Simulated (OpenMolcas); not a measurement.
# Cm⁴⁺ with 8 ligands (fluoride): CASSCF levels and susceptibility

Which state of Cm⁴⁺ lies lowest among these ligands, how large is the field, and what χT follows?

Method: state-averaged CASSCF, spin-orbit coupling by RASSI with atomic mean-field integrals. Code: OpenMolcas 26.06.

## (1) Starting point

- Species: Cm⁴⁺ (curium, Z = 96, 92 electrons)
- Basis: ANO-RCC-VDZP [8s7p5d3f1g], 196 functions with the ligands
- Scalar Hamiltonian: DKH2, point nucleus
- Inactive shells: 1s 2s 2p 3s 3p 3d 4s 4p 4d 4f 5s 5p 5d 6s 6p of the metal, and all ligand shells
- Active space: 6 electrons in 7 orbitals (5f)
- Some configurations of this space: 5f⁶
- Orbitals: optimised for the highest spin of each parity, averaged over all roots

Outer shells as boxes (Hund's rule):

5f6
```
5f [↑ ][↑ ][↑ ][↑ ][↑ ][↑ ][  ]
```

Cm⁴⁺ is taken with 8 ligands (fluoride) in square antiprism coordination (D4d) at 2.26 Å, a polar angle of 56.7° against the regular 57.3°. A charge of +0.5 e stands 2.6 Å behind each ligand. Ligand basis ANO-RCC-VDZP. The distances are assumed, not relaxed.

```xyz
9

Cm    0.0000    0.0000    0.0000
F     1.7457    0.7231    1.2399
F    -0.7231    1.7457    1.2399
F    -1.7457   -0.7231    1.2399
F     0.7231   -1.7457    1.2399
F     1.7457   -0.7231   -1.2399
F     0.7231    1.7457   -1.2399
F    -1.7457    0.7231   -1.2399
F    -0.7231   -1.7457   -1.2399
```

The work runs as a chain of OpenMolcas steps in one folder; each step below is one input file. Labels, J, g values, rates, χT and fits are worked out afterwards by a script from the matrices that RASSI stores.

## (2) GATEWAY and SEWARD: basis and integrals

Contents of a.inp:

```
&GATEWAY
Coord
9

Cm 0.0 0.0 0.0
F 1.745679 0.723084 1.239901
F -0.723084 1.745679 1.239901
F -1.745679 -0.723084 1.239901
F 0.723084 -1.745679 1.239901
F 1.745679 -0.723084 -1.239901
F 0.723084 1.745679 -1.239901
F -1.745679 0.723084 -1.239901
F -0.723084 -1.745679 -1.239901
Basis=Cm.ANO-RCC-VDZP,F.ANO-RCC-VDZP
Group=NoSym
NoMove
AngMom=0.0 0.0 0.0
AMFI
RICD
XField
8 Angstrom 0
3.753982 1.554951 2.666336 0.500000
-1.554951 3.753982 2.666336 0.500000
-3.753982 -1.554951 2.666336 0.500000
1.554951 -3.753982 2.666336 0.500000
3.753982 -1.554951 -2.666336 0.500000
1.554951 3.753982 -2.666336 0.500000
-3.753982 1.554951 -2.666336 0.500000
-1.554951 -3.753982 -2.666336 0.500000
&SEWARD
```

Run with:

```console
> OMP_NUM_THREADS=1 MOLCAS_MEM=2457 MOLCAS_PROJECT=a pymolcas a.inp > a.log
```

What it wrote:

```text
Basis set label: CM.ANO-RCC...8S7P5D3F1G.

      Electronic valence basis set:
      ------------------
      Associated Effective Charge  96.000000 au
      Associated Actual Charge     96.000000 au
      Nuclear Model: Point charge

      Shell  nPrim  nBasis  Cartesian Spherical Contaminant
         s      26       8        X
         p      23       7        X
         d      17       5                 X
         f      13       3                 X
         g       5       1                 X
                  Relativistic Douglas-Kroll-Hess integrals:
                    - DKH order of Hamiltonian: 2
                    - DKH order of Properties : 0
                  Atomic mean-field integrals
```

## (3) CASSCF: septets, 7 roots

Contents of a.inp:

```
&RASSCF
FileOrb=start.orb
Symmetry=1
Spin=7
nActEl=6 0 0
Inactive=83
Ras2=7
CIRoot=7 7 1
SDav=7
CIMx=300
Iter=150 100
PrWF=0.3
OrbListing=Nothing
MaxOrb=0
LevShft=1.0
>>> COPY $Project.JobIph JOB001
```

Run with:

```console
> OMP_NUM_THREADS=1 MOLCAS_MEM=2457 MOLCAS_PROJECT=a pymolcas a.inp > a.log
```

start.orb holds start orbitals that the driver prepared beforehand, or those of the step before.

What it wrote, shortened:

```text
[...]
      Number of active orbitals                  7
[...]
      Spin quantum number                      3.0
[...]
      Active orbitals                            7
[...]
      Number of CSFs                             7
      Number of root(s) required                 7
[...]
      Convergence after 14 iterations
[...]
      Natural orbitals and occupation numbers for root  1
      sym 1:   1.000000   1.000000   1.000000   1.000000   1.000000  -0.000000   1.000000
      Natural orbitals and occupation numbers for root  2
      sym 1:   1.000000   0.000000   1.000000   1.000000   1.000000   1.000000   1.000000
      Natural orbitals and occupation numbers for root  3
      sym 1:   0.000000   1.000000   1.000000   1.000000   1.000000   1.000000   1.000000
::    RASSCF root number  1 Total energy: -31989.19326463
::    RASSCF root number  2 Total energy: -31989.19326463
::    RASSCF root number  3 Total energy: -31989.18888977
::    RASSCF root number  4 Total energy: -31989.18888977
::    RASSCF root number  5 Total energy: -31989.18812502
::    RASSCF root number  6 Total energy: -31989.18566162
::    RASSCF root number  7 Total energy: -31989.18566162
```

## (4) Reference wave functions, quintets, 140 roots

Contents of a.inp:

```
&RASSCF
FileOrb=start.orb
Symmetry=1
Spin=5
nActEl=6 0 0
Inactive=83
Ras2=7
CIRoot=140 140 1
SDav=140
CIMx=300
Iter=150 100
PrWF=0.3
OrbListing=Nothing
MaxOrb=0
CIOnly
LevShft=1.0
>>> COPY $Project.JobIph JOB002
```

Run with:

```console
> OMP_NUM_THREADS=1 MOLCAS_MEM=2457 MOLCAS_PROJECT=a pymolcas a.inp > a.log
```

What it wrote, shortened:

```text
[...]
      Number of active orbitals                  7
[...]
      Spin quantum number                      2.0
[...]
      Active orbitals                            7
[...]
      Number of CSFs                           140
      Number of root(s) required               140
[...]
      Natural orbitals and occupation numbers for root  1
      sym 1:   0.964400   0.754398   0.922066   0.718273   0.922066   0.754397   0.964400
      Natural orbitals and occupation numbers for root  2
      sym 1:   0.962079   0.742323   0.962079   0.812655   0.812655   0.811292   0.896918
      Natural orbitals and occupation numbers for root  3
      sym 1:   0.812655   0.811292   0.962079   0.896918   0.962079   0.742323   0.812655
::    RASSCF root number  1 Total energy: -31989.10188730
::    RASSCF root number  2 Total energy: -31989.10043730
::    RASSCF root number  3 Total energy: -31989.10043730
[...]
::    RASSCF root number 27 Total energy: -31989.08337298
::    RASSCF root number 28 Total energy: -31989.08324355
::    RASSCF root number 29 Total energy: -31989.08191443
::    RASSCF root number 30 Total energy: -31989.08191443
```

CIOnly: the orbitals of an earlier block are kept, and only the CI is solved.

## (5) Reference wave functions, triplets, 162 roots

Contents of a.inp:

```
&RASSCF
FileOrb=start.orb
Symmetry=1
Spin=3
nActEl=6 0 0
Inactive=83
Ras2=7
CIRoot=162 162 1
SDav=588
CIMx=300
Iter=150 100
PrWF=0.3
OrbListing=Nothing
MaxOrb=0
CIOnly
LevShft=1.0
>>> COPY $Project.JobIph JOB003
```

What it wrote, shortened:

```text
[...]
      Number of active orbitals                  7
[...]
      Spin quantum number                      1.0
[...]
      Active orbitals                            7
[...]
      Number of CSFs                           588
      Number of root(s) required               162
[...]
      Natural orbitals and occupation numbers for root  1
      sym 1:   0.909631   0.402775   1.544712   0.285763   1.544712   0.402775   0.909631
      Natural orbitals and occupation numbers for root  2
      sym 1:   0.855343   0.236982   1.224473   0.769480   1.520006   0.523047   0.870669
      Natural orbitals and occupation numbers for root  3
      sym 1:   0.870669   0.236982   1.520006   0.769480   1.224473   0.523047   0.855343
::    RASSCF root number  1 Total energy: -31989.02865100
::    RASSCF root number  2 Total energy: -31989.02744391
::    RASSCF root number  3 Total energy: -31989.02744391
[...]
::    RASSCF root number 27 Total energy: -31989.02136031
::    RASSCF root number 28 Total energy: -31989.02111645
::    RASSCF root number 29 Total energy: -31989.02110923
::    RASSCF root number 30 Total energy: -31989.02101447
```

CIOnly: the orbitals of an earlier block are kept, and only the CI is solved.

## (6) Reference wave functions, singlets, 162 roots

Contents of a.inp:

```
&RASSCF
FileOrb=start.orb
Symmetry=1
Spin=1
nActEl=6 0 0
Inactive=83
Ras2=7
CIRoot=162 162 1
SDav=490
CIMx=300
Iter=150 100
PrWF=0.3
OrbListing=Nothing
MaxOrb=0
CIOnly
LevShft=1.0
>>> COPY $Project.JobIph JOB004
```

Run with:

```console
> OMP_NUM_THREADS=1 MOLCAS_MEM=2457 MOLCAS_PROJECT=a pymolcas a.inp > a.log
```

What it wrote, shortened:

```text
[...]
      Number of active orbitals                  7
[...]
      Spin quantum number                      0.0
[...]
      Active orbitals                            7
[...]
      Number of CSFs                           490
      Number of root(s) required               162
[...]
      Natural orbitals and occupation numbers for root  1
      sym 1:   0.950610   0.395809   1.491552   0.325347   1.491552   0.394520   0.950610
      Natural orbitals and occupation numbers for root  2
      sym 1:   0.950610   0.395809   1.491552   0.325347   1.491552   0.394520   0.950610
      Natural orbitals and occupation numbers for root  3
      sym 1:   0.976455   0.438955   1.271886   0.616452   1.271970   0.438955   0.985327
::    RASSCF root number  1 Total energy: -31988.99636924
::    RASSCF root number  2 Total energy: -31988.99636924
::    RASSCF root number  3 Total energy: -31988.99538147
[...]
::    RASSCF root number 27 Total energy: -31988.98774130
::    RASSCF root number 28 Total energy: -31988.98771421
::    RASSCF root number 29 Total energy: -31988.98742879
::    RASSCF root number 30 Total energy: -31988.98742879
```

CIOnly: the orbitals of an earlier block are kept, and only the CI is solved.

## (7) RASSI: spin-orbit coupling between the states

Contents of a.inp:

```
&RASSI
NrOfJobIphs=3 7 89 74
1 2 3 4 5 6 7
1 2 3 4 5 6 7 8 9 10 11 12 13 14 15 16 17 18 19 20 21 22 23 24 25 26 27
28 29 30 31 32 33 34 35 36 37 38 39 40 41 42 43 44 45 46 47 48 49 50 51
52 53 54 55 56 57 58 59 60 61 62 63 64 65 66 67 68 69 70 71 72 73 74 75
76 77 78 79 80 81 82 83 84 85 86 87 88 89
1 2 3 4 5 6 7 8 9 10 11 12 13 14 15 16 17 18 19 20 21 22 23 24 25 26 27
28 29 30 31 32 33 34 35 36 37 38 39 40 41 42 43 44 45 46 47 48 49 50 51
52 53 54 55 56 57 58 59 60 61 62 63 64 65 66 67 68 69 70 71 72 73 74
IphNames
JOB001
JOB002
JOB003
EJob
SpinOrbit
DIPRint=1.0
SOCoupling=1000.0
Subsets=2
Property=9
'ANGMOM' 1 'ANGMOM' 2 'ANGMOM' 3 'MLTPL  1' 1 'MLTPL  1' 2 'MLTPL  1' 3
'AMFI' 1 'AMFI' 2 'AMFI' 3
SOProperty=3
'ANGMOM' 1 'ANGMOM' 2 'ANGMOM' 3
```

What it wrote:

```text
SPIN-FREE ENERGIES:
  (Shifted by EMIN (a.u.) =     -31989.1932646332)

 SF State       Relative EMIN(au)   Rel lowest level(eV)    D:o, cm**(-1)

     1             0.0000000000        0.0000000000              0.0000
     2             0.0000000029        0.0000000792              0.0006
     3             0.0043748681        0.1190462243            960.1726
     4             0.0043748681        0.1190462243            960.1726
     5             0.0051396085        0.1398558729           1128.0137
     6             0.0076030134        0.2068885345           1668.6686
     7             0.0076030134        0.2068885345           1668.6686
     8             0.0913774434        2.4865069078          20055.0307
     9             0.0928274443        2.5259634405          20373.2691
    10             0.0928274448        2.5259634533          20373.2692
    11             0.0931299640        2.5341954228          20439.6645
    12             0.0931299640        2.5341954228          20439.6645
    13             0.0999195902        2.7189505636          21929.8152
    14             0.0999257574        2.7191183814          21931.1688
    15             0.1007134635        2.7405529544          22104.0503
    16             0.1014853498        2.7615570529          22273.4597
    17             0.1014853498        2.7615570529          22273.4597
    18             0.1018386251        2.7711701631          22350.9947
    19             0.1018386273        2.7711702235          22350.9952
    20             0.1028552018        2.7988326246          22574.1075
    21             0.1028552018        2.7988326246          22574.1075
    22             0.1041957286        2.8353102173          22868.3191
    23             0.1043418882        2.8392874217          22900.3975
    24             0.1067200415        2.9040002702          23422.3418
    25             0.1067200415        2.9040002702          23422.3418
    26             0.1070540012        2.9130877769          23495.6375
    27             0.1070540012        2.9130877769          23495.6375
    28             0.1076939934        2.9305028514          23636.0995
    29             0.1076939934        2.9305028514          23636.0995
    30             0.1078627847        2.9350958964          23673.1449
    31             0.1078627854        2.9350959140          23673.1451
    32             0.1080772422        2.9409315816          23720.2129
    33             0.1080772422        2.9409315816          23720.2129
    34             0.1098917663        2.9903072972          24118.4549
    35             0.1100211929        2.9938291753          24146.8608
    36             0.1113503132        3.0299963803          24438.5689
    37             0.1113503132        3.0299963803          24438.5689
    38             0.1137755977        3.0959917337          24970.8574
    39             0.1205031950        3.2790589818          26447.3943
    40             0.1205235890        3.2796139324          26451.8703
Eigenvalues of complex Hamiltonian:
   -----------------------------------
  (Shifted by EMIN (a.u.) =     -31989.1932646332)

 SO State       Relative EMIN(au)   Rel lowest level(eV)    D:o, cm**(-1)

     1            -0.0682411441        0.0000000000              0.0000
     2            -0.0575267198        0.2915543383           2351.5443
     3            -0.0555894718        0.3442695414           2776.7211
     4            -0.0555894719        0.3442695403           2776.7211
     5            -0.0416471062        0.7236606389           5836.7167
     6            -0.0416471062        0.7236606379           5836.7167
     7            -0.0403876964        0.7579309236           6113.1252
     8            -0.0403876957        0.7579309444           6113.1253
     9            -0.0402888382        0.7606209920           6134.8220
    10            -0.0279880349        1.0953429021           8834.5363
    11            -0.0279880349        1.0953429019           8834.5363
    12            -0.0279737473        1.0957316881           8837.6721
    13            -0.0279737472        1.0957316895           8837.6721
    14            -0.0275250337        1.1079418070           8936.1533
    15            -0.0275250332        1.1079418200           8936.1534
    16            -0.0266662595        1.1313102425           9124.6325
    17            -0.0186619547        1.3491184737          10881.3743
    18            -0.0184633429        1.3545229753          10924.9646
    19            -0.0184509980        1.3548588961          10927.6740
    20            -0.0168618948        1.3981005984          11276.4418
    21            -0.0168618948        1.3981005975          11276.4418
    22            -0.0153373826        1.4395846887          11611.0336
    23            -0.0153373826        1.4395846888          11611.0336
    24            -0.0143916113        1.4653204362          11818.6064
    25            -0.0143916106        1.4653204565          11818.6065
    26            -0.0089564936        1.6132175227          13011.4768
    27            -0.0089564936        1.6132175227          13011.4768
    28            -0.0072872318        1.6586404523          13377.8374
    29            -0.0072872310        1.6586404722          13377.8376
    30            -0.0067984082        1.6719420182          13485.1218
    31            -0.0067984082        1.6719420181          13485.1218
    32            -0.0063162795        1.6850614104          13590.9368
    33            -0.0063162794        1.6850614111          13590.9368
    34            -0.0060628657        1.6919571513          13646.5547
    35            -0.0048592933        1.7247080230          13910.7083
    36            -0.0048559946        1.7247977870          13911.4323
    37             0.0006169499        1.8737241931          15112.6048
    38             0.0006482954        1.8745771483          15119.4844
    39             0.0008240722        1.8793602773          15158.0629
    40             0.0008240722        1.8793602774          15158.0629
    41             0.0008287115        1.8794865183          15159.0811
Weights of the five most important spin-orbit-free states for each spin-orbit state.

 SO State  Total energy (au)           Spin-free states, spin, and weights
 -------------------------------------------------------------------------------------------------------
    1        -0.068241       1 3.0  0.0916    2 3.0  0.0916    4 3.0  0.0915    3 3.0  0.0915    9 2.0  0.0750
    2        -0.057527       4 3.0  0.2168    3 3.0  0.2168    1 3.0  0.1097    2 3.0  0.1097   10 2.0  0.1058
    3        -0.055589       7 3.0  0.1630    5 3.0  0.1310    1 3.0  0.1189    2 3.0  0.1189   12 2.0  0.0885
    4        -0.055589       6 3.0  0.1630    5 3.0  0.1310    1 3.0  0.1189    2 3.0  0.1189   11 2.0  0.0885
    5        -0.041647       1 3.0  0.2254    2 3.0  0.2254    3 3.0  0.1105    4 3.0  0.1105    6 3.0  0.0660
    6        -0.041647       1 3.0  0.2254    2 3.0  0.2254    4 3.0  0.1105    3 3.0  0.1105    7 3.0  0.0660
    7        -0.040388       1 3.0  0.2833    5 3.0  0.1464    6 3.0  0.1249    7 3.0  0.1249    4 3.0  0.0729
    8        -0.040388       2 3.0  0.2833    5 3.0  0.1464    6 3.0  0.1249    7 3.0  0.1249    3 3.0  0.0729
    9        -0.040289       4 3.0  0.2300    3 3.0  0.2300    5 3.0  0.1823    7 3.0  0.0900    6 3.0  0.0900
   10        -0.027988       2 3.0  0.2187    1 3.0  0.2187    3 3.0  0.1819    6 3.0  0.0905    7 3.0  0.0905
   11        -0.027988       2 3.0  0.2187    1 3.0  0.2187    4 3.0  0.1819    7 3.0  0.0905    6 3.0  0.0905
   12        -0.027974       5 3.0  0.1870    1 3.0  0.1736    2 3.0  0.1736    3 3.0  0.1157    4 3.0  0.1157
```

These steps took 5 min in all on 1 thread of Arm Neoverse V1, shared host.

States without spin-orbit coupling:

| state | degeneracy | E (cm-1) | free-ion L (%) |
| --- | --- | --- | --- |
| septet | 2 | 0 | F (100) |
| septet | 2 | 960 | F (100) |
| septet | 1 | 1128 | F (100) |
| septet | 2 | 1669 | F (100) |
| quintet | 1 | 20055 | D (97) |
| quintet | 2 | 20373 | D (99) |
| quintet | 2 | 20440 | D (89) |
| quintet | 1 | 21930 | L (100) |
| quintet | 1 | 21931 | L (100) |
| quintet | 1 | 22104 | L (88) |
| quintet | 2 | 22273 | L (83) |
| quintet | 2 | 22351 | L (90) |
| quintet | 2 | 22574 | L (94) |
| quintet | 1 | 22868 | L (89) |
| quintet | 1 | 22900 | L (90) |
| quintet | 2 | 23422 | L (100) |
| quintet | 2 | 23496 | L (100) |
| quintet | 2 | 23636 | L (99) |
| quintet | 2 | 23673 | G (92) |
| quintet | 2 | 23720 | G (95) |
| quintet | 1 | 24118 | G (89) |
| quintet | 1 | 24147 | G (89) |
| quintet | 2 | 24439 | G (88) |
| quintet | 1 | 24971 | G (89) |

With spin-orbit coupling:

```
E (cm-1)  Degeneracy  2S+1     J  abs mJ (%)                g
     0.0           1     7  0.15     0 (100)                 
    2352           1     7  1.02     0 (100)                 
    2777           2     7  1.06     1 (100)   0.00 0.00 2.60
    5837           2     7  2.04     1 (100)   0.00 0.00 3.40
    6113           2     7  2.06     2 (100)   0.00 0.00 5.25
    6135           1     7  1.99     0 (100)                 
    8835           2     7  3.09     3 (100)   0.00 0.00 8.07
    8838           2     7  3.02     1 (100)   0.00 0.00 3.73
    8936           2     7  2.99     2 (100)   0.00 0.00 6.32
    9125           1     7  3.05     0 (100)                 
   10881           1     7  4.00     0 (100)                 
   10925           1     7  4.05     4 (100)                 
   10928           1     7  4.05     4 (100)                 
   11276           2     7  4.03     1 (100)   0.00 0.00 1.26
   11611           2     7  3.97     3 (100)   0.00 0.00 9.81
   11819           2     7  4.06     2 (100)   0.00 0.00 5.13
   13011           2     7  5.02     5 (100)  0.00 0.00 14.93
   13378           2     7  4.97     2 (100)   0.00 0.00 6.19
   13485           2     7  5.05     3 (100)   0.00 0.00 7.75
   13591           2     7  4.95     1 (100)   0.00 0.00 3.39
   13647           1     7  4.95     0 (100)                 
   13911           1     7  5.03     4 (100)                 
   13911           1     7  5.03     4 (100)                 
   15113           1     7  5.91     4 (100)
```

The table of states holds 24 of 104 computed; the rest, higher up, is left out. Principal g values are given for doublets only; a zero marks a field direction without first-order Zeeman splitting.

Powder χT (cm³ K/mol): 0.00 at 2 K, 0.00 at 5 K, 0.01 at 10 K, 0.01 at 20 K, 0.03 at 50 K, 0.06 at 100 K, 0.10 at 150 K, 0.13 at 200 K, 0.16 at 250 K, 0.19 at 300 K.

The orbitals of the open shell are 98 to 99 % metal; the Mulliken charge of the metal is +2.91 e.

## (8) Summary of results

| quantity | value |
| --- | --- |
| method | CASSCF |
| spin-free ground state | septet, 2-fold in its orbital part |
| first state of the same spin within the active space | septet at 960 cm⁻¹ |
| lowest level | 1-fold |
| next level | 2351.5 cm⁻¹ |
| χT at 300 K | 0.19 cm³ K/mol |
| effective moment at 300 K | 1.24 μB |

The spin-free ground state (septet) comes to 100 % from free-ion F terms and keeps the highest spin of the shell. The quintets, triplets, singlets rest on orbitals optimised for another spin in at least one step, which raises them against the optimised states. Not all states of the active space went into the spin-orbit step. High states of lower spin are left out of the spin-orbit mixing, so the order of close 5f levels may be wrong. Spin-orbit splittings of 6p shells come out too small at this level. 
